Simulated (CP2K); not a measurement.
# C2F3Si (SMILES [C]#C[Si](F)(F)F): GFN2-xTB

Aim: the vertical ionisation energy of C2F3Si at GFN2-xTB, from 2 runs. 

The calculation is run with CP2K 2026.2.

7 further runs of the same task are left out: 6 that didn't finish, 1 set aside as unsound or not needed.

## (1) Starting point

The species is C2F3Si (6 atoms), meant as a doublet with charge 0. As SMILES, `[C]#C[Si](F)(F)F`. The shape is that of a PBE0-D4/def2-TZVP optimisation.

Bond lengths: C1–C2 1.209 Å, C2–Si3 1.796 Å, Si3–F4 1.568 Å, Si3–F5 1.568 Å, Si3–F6 1.568 Å. Angles: C1–C2–Si3 180.0°, C2–Si3–F4 110.5°, C2–Si3–F5 110.4°, C2–Si3–F6 110.5°, F4–Si3–F5 108.5°, F4–Si3–F6 108.5°, F5–Si3–F6 108.5°.

## (2) A single-point energy at GFN2-xTB

qs.inp

```
&GLOBAL
  PROJECT_NAME qs
  RUN_TYPE ENERGY
  PRINT_LEVEL MEDIUM
&END GLOBAL

&FORCE_EVAL
  METHOD QUICKSTEP
  &DFT
    CHARGE 0
    MULTIPLICITY 2
    SPIN_POLARIZED T
    &QS
      METHOD XTB
      EPS_DEFAULT 1.0E-10
      &XTB
        GFN_TYPE TBLITE
        &TBLITE
          METHOD GFN2
        &END TBLITE
        CHECK_ATOMIC_CHARGES F
      &END XTB
    &END QS
    &POISSON
      PERIODIC NONE
      POISSON_SOLVER ANALYTIC
    &END POISSON
    &SCF
      SCF_GUESS ATOMIC
      EPS_SCF 1.0E-06
      MAX_SCF 150
      ADDED_MOS 4
      &DIAGONALIZATION
        ALGORITHM STANDARD
      &END DIAGONALIZATION
      &MIXING
        METHOD DIRECT_P_MIXING
        ALPHA 0.4
      &END MIXING
      &SMEAR ON
        METHOD FERMI_DIRAC
        ELECTRONIC_TEMPERATURE [K] 300
        FIXED_MAGNETIC_MOMENT 1.0
      &END SMEAR
    &END SCF
    &PRINT
      &MOMENTS
        PERIODIC F
        REFERENCE COM
        MAX_MOMENT 1
      &END MOMENTS
      &MO ON
        ENERGIES T
        OCCUPATION_NUMBERS T
        NDIGITS 6
        &EACH
          QS_SCF 0
        &END EACH
        ADD_LAST NUMERIC
      &END MO
      &HIRSHFELD OFF
      &END HIRSHFELD
    &END PRINT
  &END DFT
  &SUBSYS
    &CELL
      ABC [angstrom] 10.5 11.8 10.3
      PERIODIC NONE
    &END CELL
    &COORD
      C     -0.330200    -2.361200     0.703200
      C     -0.165800    -1.214800     0.356500
      Si     0.078600     0.488400    -0.158600
      F     -1.011900     0.906200    -1.204900
      F      1.491100     0.664500    -0.816000
      F     -0.019800     1.452900     1.073600
    &END COORD
    &TOPOLOGY
      &CENTER_COORDINATES
      &END CENTER_COORDINATES
    &END TOPOLOGY
  &END SUBSYS
&END FORCE_EVAL
```

Command:

```sh
$ OMP_NUM_THREADS=1 cp2k.psmp qs.inp > qs.out
```

The program printed, shortened:

```text
CP2K| version string:                                       CP2K version 2026.2
[...]
 GLOBAL| Method name                                                        CP2K
[...]
 GLOBAL| Run type                                                         ENERGY
[...]
                             - Atoms:                                          6
[...]
                             - Spherical basis functions:                     29
[...]
 Number of electrons:                                                         17
[...]
  *** SCF run converged in    21 steps ***
[...]
  Fermi energy:                                                -0.36760224558651
[...]
 TB_DIPOLE| Moment [Debye]         -0.10981211      -0.76599519       0.23207149
 TB_DIPOLE| Derivative [a.u.]       0.00000000       0.00000000       0.00000000
[...]
 ENERGY| Total FORCE_EVAL ( QS ) energy [hartree]            -20.202821144937104
[...]
```

It took 0.24 s on 1 thread of Arm Neoverse V2, shared host.

## (3) The singlet cation, same level

gas.inp

```
&GLOBAL
  PROJECT gas
  RUN_TYPE ENERGY
  PRINT_LEVEL MEDIUM
&END GLOBAL

&FORCE_EVAL
  METHOD QUICKSTEP
  &DFT
    CHARGE 1
    &QS
      METHOD XTB
      EPS_DEFAULT 1.0E-10
      &XTB
        GFN_TYPE TBLITE
        &TBLITE
          METHOD GFN2
        &END TBLITE
        CHECK_ATOMIC_CHARGES F
      &END XTB
    &END QS
    &POISSON
      PERIODIC NONE
      POISSON_SOLVER ANALYTIC
    &END POISSON
    &SCF
      SCF_GUESS ATOMIC
      EPS_SCF 1.0E-06
      MAX_SCF 150
      ADDED_MOS 4
      &DIAGONALIZATION
        ALGORITHM STANDARD
      &END DIAGONALIZATION
      &MIXING
        METHOD DIRECT_P_MIXING
        ALPHA 0.4
      &END MIXING
      &SMEAR ON
        METHOD FERMI_DIRAC
        ELECTRONIC_TEMPERATURE [K] 300
      &END SMEAR
    &END SCF
    # extra output
    &PRINT
      &MOMENTS
        PERIODIC F
        REFERENCE COM
        MAX_MOMENT 1
      &END MOMENTS
      &MO ON
        ENERGIES T
        OCCUPATION_NUMBERS T
        NDIGITS 6
        &EACH
          QS_SCF 0
        &END EACH
        ADD_LAST NUMERIC
      &END MO
      &HIRSHFELD OFF
      &END HIRSHFELD
    &END PRINT
  &END DFT
  # structure
  &SUBSYS
    &CELL
      ABC 10.5 11.8 10.3
      PERIODIC NONE
    &END CELL
    &COORD
      C     -0.330200    -2.361200     0.703200
      C     -0.165800    -1.214800     0.356500
      Si     0.078600     0.488400    -0.158600
      F     -1.011900     0.906200    -1.204900
      F      1.491100     0.664500    -0.816000
      F     -0.019800     1.452900     1.073600
    &END COORD
    &TOPOLOGY
      &CENTER_COORDINATES
      &END CENTER_COORDINATES
    &END TOPOLOGY
  &END SUBSYS
&END FORCE_EVAL
```

Command:

```sh
$ OMP_NUM_THREADS=1 cp2k.psmp gas.inp > gas.out
```

The program printed, shortened:

```text
CP2K| version string:                                       CP2K version 2026.2
[...]
 GLOBAL| Method name                                                        CP2K
[...]
 GLOBAL| Run type                                                         ENERGY
[...]
                             - Atoms:                                          6
[...]
                             - Spherical basis functions:                     29
[...]
 Number of electrons:                                                         32
[...]
  *** SCF run converged in    22 steps ***
[...]
  Fermi energy:                                                -0.74907210446113
[...]
 TB_DIPOLE| Moment [Debye]         -0.57633292      -4.01758994       1.21540122
 TB_DIPOLE| Derivative [a.u.]       0.00000000       0.00000000       0.00000000
[...]
 ENERGY| Total FORCE_EVAL ( QS ) energy [hartree]            -19.612598466001092
[...]
```

It took 0.24 s on 1 thread of Arm Neoverse V2, shared host.

## (4) Results

At GFN2-xTB:

| quantity | value |
| --- | --- |
| doublet C2F3Si: total energy | -20.20282 Eh |
| doublet C2F3Si: dipole moment (from atomic charges alone) | 0.81 D |
| doublet C2F3Si: HOMO energy (highest over α and β) | -12.22 eV |
| doublet C2F3Si: LUMO energy (lowest over α and β) | -11.02 eV |
| doublet C2F3Si: dispersion energy | -9.89 kJ/mol |
| singlet cation: total energy | -19.61260 Eh |
| singlet cation: HOMO energy | -21.01 eV |
| singlet cation: LUMO energy | -19.76 eV |
| singlet cation: HOMO–LUMO gap | 1.26 eV |
| singlet cation: dispersion energy | -8.73 kJ/mol |
| vertical ionisation energy (to the singlet cation) | 16.061 eV |

Removing an electron at fixed nuclei costs 16.06 eV (370 kcal/mol). Only the singlet of the ionised species was computed; a triplet could lie lower. No empirical shift is applied, and without it xTB methods put this difference several eV too high. The dipole (doublet C2F3Si) comes from point charges on the atoms alone, without atomic dipoles, so it is partial.
